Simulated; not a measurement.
**Rb3Ru: a trial structure relaxed**

Where does Rb3Ru go from the start given, anti-BiF3 (D0_3) type (Fm-3m, No. 225)?

Program: an electronic-structure code. Level of theory: DFT PBE, scalar-relativistic, plane waves, PAW. These are calculated values, not measurements.

1 further run of the same task is left out (it didn't finish).

## Step 1: The starting structure

It takes space group Fm-3m (No. 225, cubic). The conventional cell has a = 8.536 Å, b = 8.536 Å, c = 8.536 Å, α = 90.00°, β = 90.00°, γ = 90.00°. Rb (site symmetry m-3m) is surrounded by 8 Rb at 3.70 Å. Rb (site symmetry -43m) has 4 Rb at 3.70 Å and 4 Ru at 3.70 Å as nearest neighbours. Around Ru (site symmetry m-3m) lie 8 Rb at 3.70 Å.

Coordinates:

```
Rb Ru
1.0
     0.00000    4.26785    4.26785
     4.26785    0.00000    4.26785
     4.26785    4.26785    0.00000
Rb Ru
3 1
Direct
  0.50000 0.50000 0.50000
  0.25000 0.25000 0.25000
  0.75000 0.75000 0.75000
  0.00000 0.00000 0.00000
```

## Step 2: Probe: one point at the start

Contents of input.yaml:

```yaml
crystal:
  lattice:
    - [0.0, 4.2678502803, 4.2678502803]
    - [4.2678502803, 0.0, 4.2678502803]
    - [4.2678502803, 4.2678502803, 0.0]
  atoms:
    - { symbol: Rb, position: [0.5, 0.5, 0.5] }
    - { symbol: Rb, position: [0.25, 0.25, 0.25] }
    - { symbol: Rb, position: [0.75, 0.75, 0.75] }
    - { symbol: Ru, position: [0.0, 0.0, 0.0] }
basis:
  ecutwfc: 420
kpoints:
  mp_grid: { grid: [4, 4, 4] }
hamiltonian:
  xc: pbe
scf:
  occupations: { method: gaussian, width: 0.1 }
  lower_state_search: "off"
output:
  forces: true
  stress: true
  eigenvalues: true
```

Run with:

```
dft run input.yaml --threads 1 --pin off --max-ram 2560MiB --backend cpu --events-out ev --progress --plain --runs-dir out
```

The program printed, shortened:

```text
Warning: RAYON_NUM_THREADS=1 ignored (pool sized by the plan → 1); use --threads N
[...]
Pseudopotentials: kind: paw
Pseudopotential: Rb, paw, valence charge 9, recommended cutoff 420 eV (normal), Rb.paw
Pseudopotential: Ru, paw, valence charge 16, recommended cutoff 420 eV (normal), Ru.paw
Functional definition: PBE
[...]
Crystal: 4 atoms, lattice volume = 155.474 Å³
Basis set: ecut = 420 eV, 3071 PW (Γ), exchange–correlation on 90×90×90 points (8 copies of the dense FFT grid, shifted against one another)
Bands: 26, of which v1, the nominal top of the filled ones, is band 22 counted from 1 (21 counted from 0)
Symmetry: 48 space group operations
Space group: Fm-3m (ITA 225), of the structure as read, at distance tolerance 5.4e-5 Å
k-points: 8 of 64
[...]
SCF iter   1: F=—  HF=-15675.857453 eV  |F-HF|=—  |Δ(HF+E_count)|=         —  Δρ=5.34e-3  dr2=4.49e-2  ethr=1.77e-3  ⟨swp⟩=6.2  Hψ=923  notcnv=0
[...]
SCF iter   7: F=-15675.856866 eV  HF=-15675.856867 eV  |F-HF|=8.74e-8  |Δ(HF+E_count)|=   7.51e-8  Δρ=4.97e-6  dr2=9.72e-8  ethr=2.33e-10  ⟨swp⟩=4.9  Hψ=962  notcnv=0
[...]
SCF converged after 7 iterations
Free energy (F): -15675.856866 eV
[...]
E sigma→0 (E₀):  -15675.807061 eV
Entropy (-TS):   -0.099610 eV (-24.903 meV/atom)
Fermi energy:    6.369164 eV
[...]
--- Forces (eV/Å), atoms counted from 1 ---
  atom   1  Rb    -0.00000000     0.00000000     0.00000000
  atom   2  Rb    -0.00000000     0.00000000    -0.00000000
  atom   3  Rb     0.00000000    -0.00000000    -0.00000000
  atom   4  Ru    -0.00000000     0.00000000    -0.00000000
[...]
--- Stress (GPa, compression-positive) ---
        0.758975      -0.000000      -0.000000
       -0.000000       0.758975      -0.000000
        0.000000       0.000000       0.758975
  P = ⅓ Tr σ = 0.7590 GPa (7.590 kbar)
--- Band table (eV; the first three rows and the last of 8) ---
  k-point 0: bands = ["-64.3345", "-34.3806", "-34.3806", "-34.3806", "-22.3274", "-21.5371", "-21.5088", "-6.5212", "-6.5212", "-6.5212", "-5.7958", "-5.7958", "-5.7958", "-5.5056", "-5.5056", "-5.5056", "3.8094", "5.9910", "5.9910", "6.3357", "6.3357", "6.3357", "8.3144", "8.3144", [...]
[...]
```

Run time: 4.8 s. Hardware: 1 thread of Intel Xeon Platinum 8259CL at 2.50GHz (Skylake/Cascade Lake), shared host; peak memory 0.44 GiB.

Read-out: pressure 0.8 GPa, largest force 0.00 eV/Å, gap on this mesh none (metal). By this gap the next run takes a mesh of 10×10×10.

## Step 3: Relaxing cell and atoms

input.yaml, as its differences from that of step 2:

```diff
@@ -13,3 +13,3 @@
 kpoints:
-  mp_grid: { grid: [4, 4, 4] }
+  mp_grid: { grid: [10, 10, 10] }
 hamiltonian:
@@ -18,3 +18,2 @@
   occupations: { method: gaussian, width: 0.1 }
-  lower_state_search: "off"
 output:
@@ -23 +22,6 @@
   eigenvalues: true
+relax:
+  adjacent_minimum: "off"
+  f_tol: 0.01
+  max_steps: 80
+  cell: { stress_tol: 0.05 }
```

Run with:

```
dft run input.yaml --threads 1 --pin off --max-ram 2560MiB --backend cpu --events-out ev --progress --plain --runs-dir out
```

The program printed:

```text
Warning: RAYON_NUM_THREADS=1 ignored (pool sized by the plan → 1); use --threads N
Engine: dft, x86_64-unknown-linux-gnu
[... 4 set-up lines as earlier in the session ...]
  parameter kappa = 0.804
  parameter beta = 0.06672455060314922
  exchange = pbe_x(kappa = kappa, mu = beta*pi^2/3)
  correlation = pbe_c(beta = beta)
Crystal: 4 atoms, lattice volume = 155.474 Å³
Basis set: ecut = 420 eV, 3071 PW (Γ), exchange–correlation on 90×90×90 points (8 copies of the dense FFT grid, shifted against one another)
Bands: 26, of which v1, the nominal top of the filled ones, is band 22 counted from 1 (21 counted from 0)
[... 2 set-up lines as earlier in the session ...]
k-points: 47 of 1000
Non-local potential: Rb, projectors of the file, l = 0: 3, l = 1: 2, l = 2: 2
Non-local potential: Ru, projectors of the file, l = 0: 3, l = 1: 2, l = 2: 2, l = 3: 1
PAW form: soft (Blöchl's): semilocal exchange-correlation on the pseudo side does not see the compensation charge
PAW one-centre angular grid: Rb, 110 points (default); XC on 64 Gauss nodes
PAW one-centre angular grid: Ru, 590 points (default); XC on 64 Gauss nodes
Initial density: superposition of atomic densities (neutral atoms: chi_scale 0, normalization atom), corrected by the library's trained network
Initial wavefunctions: pseudopotential atomic-orbital guess
Functional: x = pbe(κ = 0.804, μ = 0.2195149727645171), c = pbe(β = 0.06672455060314922)
SCF iter   1: F=—  HF=-15675.862219 eV  |F-HF|=—  |Δ(HF+E_count)|=         —  Δρ=5.89e-3  dr2=9.29e-2  ethr=1.77e-3  ⟨swp⟩=6.1  Hψ=5405  notcnv=0
preconditioner: auto → Resta (q_TF=auto, 2.202 Å⁻¹)  ε∞=4.0  [insulator: Δε(μ)=0.210 eV  Ē_g=9.247 eV  σ=0.100 eV  W_gap=0.61  n_scr=26 (ndim 8)  ℏωp=16.0 eV  f_vac=0.000  D(μ)=18.34/eV (n_scr^D=258)  ε∞_Penn≈4.0]
SCF iter   2: F=—  HF=-15675.858804 eV  |F-HF|=—  |Δ(HF+E_count)|=   3.42e-3  Δρ=2.42e-3  dr2=1.22e-2  ethr=2.16e-4  ⟨swp⟩=1.5  Hψ=1629  notcnv=0
SCF iter   3: F=—  HF=-15675.858132 eV  |F-HF|=—  |Δ(HF+E_count)|=   6.71e-4  Δρ=4.51e-4  dr2=9.28e-4  ethr=2.85e-5  ⟨swp⟩=1.4  Hψ=1253  notcnv=0
SCF iter   4: F=—  HF=-15675.858186 eV  |F-HF|=—  |Δ(HF+E_count)|=   5.38e-5  Δρ=9.89e-5  dr2=1.80e-5  ethr=2.16e-6  ⟨swp⟩=2.0  Hψ=1660  notcnv=0
SCF iter   5: F=—  HF=-15675.858302 eV  |F-HF|=—  |Δ(HF+E_count)|=   1.16e-4  Δρ=3.24e-5  dr2=3.66e-6  ethr=4.20e-8  ⟨swp⟩=2.0  Hψ=2086  notcnv=0
SCF iter   6: F=—  HF=-15675.858302 eV  |F-HF|=—  |Δ(HF+E_count)|=   2.31e-8  Δρ=6.11e-6  dr2=1.10e-7  ethr=2.33e-10  ⟨swp⟩=5.3  Hψ=6153  notcnv=0
SCF iter   7: F=-15675.858302 eV  HF=-15675.858302 eV  |F-HF|=8.55e-11  |Δ(HF+E_count)|=   4.67e-9  Δρ=9.81e-7  dr2=1.01e-9  ethr=2.33e-10  ⟨swp⟩=3.9  Hψ=3608  notcnv=0
SCF 1 converged in 7 iterations: F = -15675.858302 eV  dr2 = 1.01e-9
relax step   1: F+E_penalty+E_count = -15675.85830189 eV  Δ(F+E_penalty+E_count) = +0.000e0 eV  max|allowed force component| = 6.650e-18 eV/Å  Δτ_max = 0.0000 Å  P = +0.658 GPa  Ω = 155.474 Å³  (7 SCF iters, dr2 threshold 1.00e-7 eV, accepted)
Crystal: 4 atoms, lattice volume = 158.388 Å³
Basis set: ecut = 420 eV, 3119 PW (Γ), exchange–correlation on 90×90×90 points (8 copies of the dense FFT grid, shifted against one another)
Initial density: handed on by an earlier stage of this run
Initial wavefunctions: those handed on with the density
iter 1 solved again at ethr=4.73e-5 eV; its pass at ethr=3.10e-3 eV (dr2=2.03e-2 eV) is discarded
SCF iter   1: F=—  HF=-15675.869949 eV  |F-HF|=—  |Δ(HF+E_count)|=         —  Δρ=2.50e-3  dr2=2.25e-2  ethr=4.73e-5  ⟨swp⟩=1.1  Hψ=6235  notcnv=0
preconditioner: auto → Resta (q_TF=auto, 2.195 Å⁻¹)  ε∞=4.0  [insulator: Δε(μ)=0.174 eV  Ē_g=9.238 eV  σ=0.100 eV  W_gap=0.60  n_scr=26 (ndim 8)  ℏωp=15.9 eV  f_vac=0.000  D(μ)=18.58/eV (n_scr^D=258)  ε∞_Penn≈4.0]
SCF iter   2: F=—  HF=-15675.868418 eV  |F-HF|=—  |Δ(HF+E_count)|=   1.53e-3  Δρ=7.84e-4  dr2=2.29e-3  ethr=4.73e-5  ⟨swp⟩=1.2  Hψ=1235  notcnv=0
SCF iter   3: F=—  HF=-15675.868283 eV  |F-HF|=—  |Δ(HF+E_count)|=   1.36e-4  Δρ=1.11e-4  dr2=9.72e-6  ethr=5.33e-6  ⟨swp⟩=2.0  Hψ=1399  notcnv=0
SCF iter   4: F=—  HF=-15675.868407 eV  |F-HF|=—  |Δ(HF+E_count)|=   1.25e-4  Δρ=2.73e-5  dr2=9.16e-7  ethr=2.26e-8  ⟨swp⟩=2.0  Hψ=2256  notcnv=0
iter 5 did not close the SCF: its close was put off for the readings that it lacked (scf_convergence_deferred on its scf_iter line)
SCF iter   5: F=-15675.868408 eV  HF=-15675.868408 eV  |F-HF|=4.50e-8  |Δ(HF+E_count)|=   3.94e-7  Δρ=8.53e-6  dr2=1.75e-7  ethr=2.13e-9  ⟨swp⟩=2.0  Hψ=1316  notcnv=0
SCF iter   6: F=-15675.868408 eV  HF=-15675.868408 eV  |F-HF|=3.69e-9  |Δ(HF+E_count)|=   7.16e-8  Δρ=2.44e-6  dr2=7.26e-9  ethr=4.07e-10  ⟨swp⟩=2.6  Hψ=4730  notcnv=0
SCF 2 converged in 6 iterations: F = -15675.868408 eV  dr2 = 7.26e-9
relax step   2: F+E_penalty+E_count = -15675.86840790 eV  Δ(F+E_penalty+E_count) = -1.011e-2 eV  max|allowed force component| = 5.927e-17 eV/Å  Δτ_max = 0.0000 Å  P = +0.468 GPa  Ω = 158.388 Å³  energy of the carried Pulay correction = -1.078e-4 eV  (6 SCF iters, dr2 threshold 4.00e-7 eV, accepted)
Crystal: 4 atoms, lattice volume = 166.098 Å³
Basis set: ecut = 420 eV, 3287 PW (Γ), exchange–correlation on 90×90×90 points (8 copies of the dense FFT grid, shifted against one another)
iter 1 solved again at ethr=3.78e-4 eV; its pass at ethr=3.10e-3 eV (dr2=1.63e-1 eV) is discarded
SCF iter   1: F=—  HF=-15675.891889 eV  |F-HF|=—  |Δ(HF+E_count)|=         —  Δρ=6.58e-3  dr2=1.67e-1  ethr=3.78e-4  ⟨swp⟩=1.0  Hψ=6418  notcnv=0
preconditioner: auto → Resta (q_TF=auto, 2.178 Å⁻¹)  ε∞=3.8  [insulator: Δε(μ)=0.164 eV  Ē_g=9.200 eV  σ=0.100 eV  W_gap=0.60  n_scr=26 (ndim 8)  ℏωp=15.5 eV  f_vac=0.000  D(μ)=19.15/eV (n_scr^D=282)  ε∞_Penn≈3.8]
SCF iter   2: F=—  HF=-15675.880641 eV  |F-HF|=—  |Δ(HF+E_count)|=   1.12e-2  Δρ=2.01e-3  dr2=1.62e-2  ethr=3.78e-4  ⟨swp⟩=1.2  Hψ=1230  notcnv=0
SCF iter   3: F=—  HF=-15675.879851 eV  |F-HF|=—  |Δ(HF+E_count)|=   7.90e-4  Δρ=3.44e-4  dr2=1.54e-4  ethr=3.76e-5  ⟨swp⟩=2.0  Hψ=1432  notcnv=0
SCF iter   4: F=—  HF=-15675.880022 eV  |F-HF|=—  |Δ(HF+E_count)|=   1.71e-4  Δρ=1.18e-4  dr2=3.47e-5  ethr=3.58e-7  ⟨swp⟩=2.0  Hψ=2256  notcnv=0
SCF iter   5: F=—  HF=-15675.880024 eV  |F-HF|=—  |Δ(HF+E_count)|=   1.62e-6  Δρ=2.39e-5  dr2=1.59e-6  ethr=8.06e-8  ⟨swp⟩=2.0  Hψ=1398  notcnv=0
SCF iter   6: F=—  HF=-15675.880024 eV  |F-HF|=—  |Δ(HF+E_count)|=   3.83e-7  Δρ=2.10e-5  dr2=1.24e-6  ethr=9.30e-10  ⟨swp⟩=6.9  Hψ=5539  notcnv=0
SCF iter   7: F=-15675.880024 eV  HF=-15675.880024 eV  |F-HF|=4.00e-8  |Δ(HF+E_count)|=   2.87e-8  Δρ=4.95e-6  dr2=5.07e-8  ethr=9.30e-10  ⟨swp⟩=3.0  Hψ=4535  notcnv=0
SCF 3 converged in 7 iterations: F = -15675.880024 eV  dr2 = 5.07e-8
relax step   3: F+E_penalty+E_count = -15675.88002406 eV  Δ(F+E_penalty+E_count) = -1.162e-2 eV  max|allowed force component| = 2.747e-17 eV/Å  Δτ_max = 0.0000 Å  P = +0.043 GPa  Ω = 166.098 Å³  energy of the carried Pulay correction = -3.834e-4 eV  (7 SCF iters, dr2 threshold 4.00e-7 eV, accepted)
Initial wavefunctions: pseudopotential atomic-orbital guess (no wavefunctions were taken with the density)
iter 1 solved again at ethr=3.78e-6 eV; its pass at ethr=3.10e-3 eV (dr2=1.63e-3 eV) is discarded
SCF iter   1: F=—  HF=-15675.880075 eV  |F-HF|=—  |Δ(HF+E_count)|=         —  Δρ=7.84e-5  dr2=6.76e-7  ethr=3.78e-6  ⟨swp⟩=2.8  Hψ=8250  notcnv=0
eigensolver tolerance schedule: the retry pair's looser diagonalisation over-reported the residual by 2403.09 of it (diagonalisation noise at an unbounded share of the residual, at the tolerance the schedule requests for it); recorded, not acted on — ethr = c·dr2/N_el stays at c = 1.0e-1
preconditioner: auto → Resta (q_TF=auto, 2.178 Å⁻¹)  ε∞=3.9  [insulator: Δε(μ)=0.119 eV  Ē_g=9.181 eV  σ=0.100 eV  W_gap=0.52  n_scr=26 (ndim 8)  ℏωp=15.5 eV  f_vac=0.000  D(μ)=18.91/eV (n_scr^D=258)  ε∞_Penn≈3.9]
SCF iter   2: F=—  HF=-15675.880286 eV  |F-HF|=—  |Δ(HF+E_count)|=   2.10e-4  Δρ=3.88e-5  dr2=1.57e-7  ethr=1.57e-9  ⟨swp⟩=2.8  Hψ=2657  notcnv=0
SCF iter   3: F=—  HF=-15675.880324 eV  |F-HF|=—  |Δ(HF+E_count)|=   3.81e-5  Δρ=4.67e-6  dr2=3.28e-9  ethr=3.65e-10  ⟨swp⟩=2.0  Hψ=2257  notcnv=0
SCF iter   4: F=—  HF=-15675.880324 eV  |F-HF|=—  |Δ(HF+E_count)|=   4.67e-7  Δρ=8.41e-7  dr2=5.31e-10  ethr=7.62e-12  ⟨swp⟩=2.1  Hψ=2260  notcnv=0
iter 5 did not close the SCF: its close was put off for the readings that it lacked (scf_convergence_deferred on its scf_iter line)
SCF iter   5: F=-15675.880324 eV  HF=-15675.880324 eV  |F-HF|=5.09e-11  |Δ(HF+E_count)|=   4.16e-9  Δρ=1.65e-7  dr2=2.13e-11  ethr=1.24e-12  ⟨swp⟩=2.9  Hψ=1913  notcnv=0
SCF iter   6: F=-15675.880324 eV  HF=-15675.880324 eV  |F-HF|=3.64e-12  |Δ(HF+E_count)|=  6.18e-11  Δρ=2.16e-8  dr2=6.08e-13  ethr=1.00e-12  ⟨swp⟩=3.0  Hψ=4326  notcnv=0
SCF 4 converged in 6 iterations: F = -15675.880324 eV  dr2 = 6.08e-13
relax step   4: F+E_penalty+E_count = -15675.88032412 eV  Δ(F+E_penalty+E_count) = -3.001e-4 eV  max|allowed force component| = 2.602e-17 eV/Å  Δτ_max = 0.0000 Å  P = +0.041 GPa  Ω = 166.098 Å³  stress off target by 4.07e-2 GPa  SCF on the basis re-selected at this cell (its energy is not comparable with the rows above)  (6 SCF iters)
basis re-selected at this cell: Δ(F+E_penalty+E_count) = -3.001e-4 eV, ΔP = -0.002 GPa vs the last step (what re-selecting the basis moved, of the pressure what is left beyond the Pulay correction that the steps carried, after the strain that the cell walked since its last selection, with what the two solves' SCF thresholds leave and, on support functions, any second-order correction that the steps lacked; it is no measure of the basis error at this ecutwfc). This SCF's stress stands 4.07e-2 GPa from its target on what of the cell is left free (relax.cell.stress_tol is 5.00e-2 GPa) and its largest allowed force component is 2.60e-17 eV/Å (relax.f_tol is 1.00e-2 eV/Å): within both
SCF converged after 6 iterations
Free energy (F): -15675.880324 eV
Harris-Foulkes:  -15675.880324 eV  (|F-HF|=3.64e-12)
Internal energy: -15675.785787 eV  (E = F + TS)
E sigma→0 (E₀):  -15675.833056 eV
Entropy (-TS):   -0.094537 eV (-23.634 meV/atom)
Fermi energy:    5.853984 eV
--- Per-component energies (eV) ---
  E_band       = -530.851849
  E_kinetic    = 1093.429349
  E_local      = -4197.995401  (includes V_loc(G=0)·N_el)
  E_nonlocal   = 869.744314
  E_hartree    = 1342.329258
  E_xc         = -578.054780
  E_vxc        = -644.054644  (∫ρ·V_xc dr)
  E_paw        = -11317.365132  (= ΣΔE_a)
  E_vpaw       = -336.633779  (= ΣTr[D̂ρ^β])
  E_aug_tail   = -0.000182  (compensation charges beyond the density's cutoff)
  E_ewald      = -2887.873214
  E_smearing   = -0.094537  (= −TS)
  E_closure    = -0.000000  (closes the sum)
  Σ components = -15675.880324   (vs F -15675.880324, Δ=0.00e0)
--- Forces (eV/Å), atoms counted from 1 ---
  atom   1  Rb     0.00000000    -0.00000000     0.00000000
  atom   2  Rb     0.00000000     0.00000000     0.00000000
  atom   3  Rb    -0.00000000    -0.00000000    -0.00000000
  atom   4  Ru     0.00000000    -0.00000000     0.00000000
  max |Σ_I F_I| component: 2.89e-29 eV/Å
--- Stress (GPa, compression-positive) ---
        0.040675       0.000000       0.000000
        0.000000       0.040675       0.000000
        0.000000       0.000000       0.040675
  P = ⅓ Tr σ = 0.0407 GPa (0.407 kbar)
--- Band table (eV; the first three rows and the last of 47) ---
  k-point 0: bands = ["-64.8754", "-34.9212", "-34.9212", "-34.9212", "-22.9129", "-22.1330", "-22.1102", "-7.0835", "-7.0835", "-7.0835", "-6.3594", "-6.3594", "-6.3594", "-6.1266", "-6.1266", "-6.1266", "3.3148", "5.5243", "5.5243", "5.8030", "5.8030", "5.8030", "7.7333", "7.7333", "7.7333", "8.5906"]
  k-point 1: bands = ["-64.8754", "-34.9212", "-34.9212", "-34.9212", "-22.9124", "-22.1327", "-22.1109", "-7.0872", "-7.0872", "-7.0867", "-6.3524", "-6.3524", "-6.3438", "-6.1418", "-6.1299", "-6.1299", "3.4015", "5.5453", "5.5453", "5.7863", "5.8032", "5.8032", "7.5120", "7.6786", "7.6786", "8.6983"]
  k-point 2: bands = ["-64.8754", "-34.9212", "-34.9212", "-34.9212", "-22.9113", "-22.1319", "-22.1130", "-7.0966", "-7.0966", "-7.0933", "-6.3338", "-6.3338", "-6.3048", "-6.1810", "-6.1390", "-6.1390", "3.6498", "5.6008", "5.6008", "5.7471", "5.8042", "5.8042", "7.0422", "7.5775", "7.5775", "8.9363"]
  k-point 46: bands = ["-64.8754", "-34.9212", "-34.9212", "-34.9212", "-22.9067", "-22.1265", "-22.1234", "-7.1713", "-7.1216", "-7.0811", "-6.3994", "-6.2412", "-6.2077", "-6.1907", "-6.1609", "-6.1535", "5.0167", "5.5016", "5.5059", "5.6042", "5.7991", "5.8356", "6.5395", "7.0177", "7.3825", "8.4447"]
--- Relaxed structure (3 steps of the walk, 3 accepted, 1 SCFs on fresh bases) ---
  F+E_penalty+E_count = -15675.88032412 eV   max|allowed force component| = 2.602e-17 eV/Å   (the final SCF, on the basis selected at the relaxed cell)
  cell:  # Å, volume = 166.0976 Å³
    - [-3.0253771445317564e-34, 4.362925554655182, 4.362925554655182]
    - [4.362925554655182, -6.4329071915306815e-34, 4.362925554655182]
    - [4.362925554655182, 4.362925554655182, -1.1623817450043065e-33]
  atoms:
    - { symbol: Rb, position: [0.5, 0.5, 0.5] }
    - { symbol: Rb, position: [0.25, 0.25, 0.25] }
    - { symbol: Rb, position: [0.7500000000000002, 0.7500000000000002, 0.7500000000000002] }
    - { symbol: Ru, position: [-2.329183665781018e-34, 2.2657245749877914e-34, 1.9084733971888869e-34] }
```

Run time: 65 s. Hardware: 1 thread of Intel Xeon Platinum 8259CL at 2.50GHz (Skylake/Cascade Lake), shared host; peak memory 0.57 GiB.

Step by step:

| step | E - E(step 1) (eV/cell) | largest force component (eV/Å) | pressure (GPa) | volume (Å³) |
| --- | --- | --- | --- | --- |
| 1 | 0.0000 | 0.0000 | 0.66 | 155.47 |
| 2 | -0.0101 | 0.0000 | 0.47 | 158.39 |
| 3 | -0.0217 | 0.0000 | 0.04 | 166.10 |
| 4 | -0.0220 | 0.0000 | 0.04 | 166.10 |

Step 1 is the start. Step 4 repeats the geometry before it on a plane-wave basis chosen anew for that cell, so its energy need not be comparable with the rows above.

Lengths and angles in the start's conventional setting:

|  | before | after | change |
| --- | --- | --- | --- |
| a (Å) | 8.536 | 8.726 | +2.2 % |
| b (Å) | 8.536 | 8.726 | +2.2 % |
| c (Å) | 8.536 | 8.726 | +2.2 % |
| volume (Å³/atom) | 38.87 | 41.52 | +6.8 % |
| shortest distance (Å) | 3.696 | 3.778 | +2.2 % |
| space group (0.01 Å) | Fm-3m | Fm-3m | same |

Forces and stress were held to the start's 48 operations: a distortion of lower symmetry was not tested.

(Part 1 of 2 ends here.)
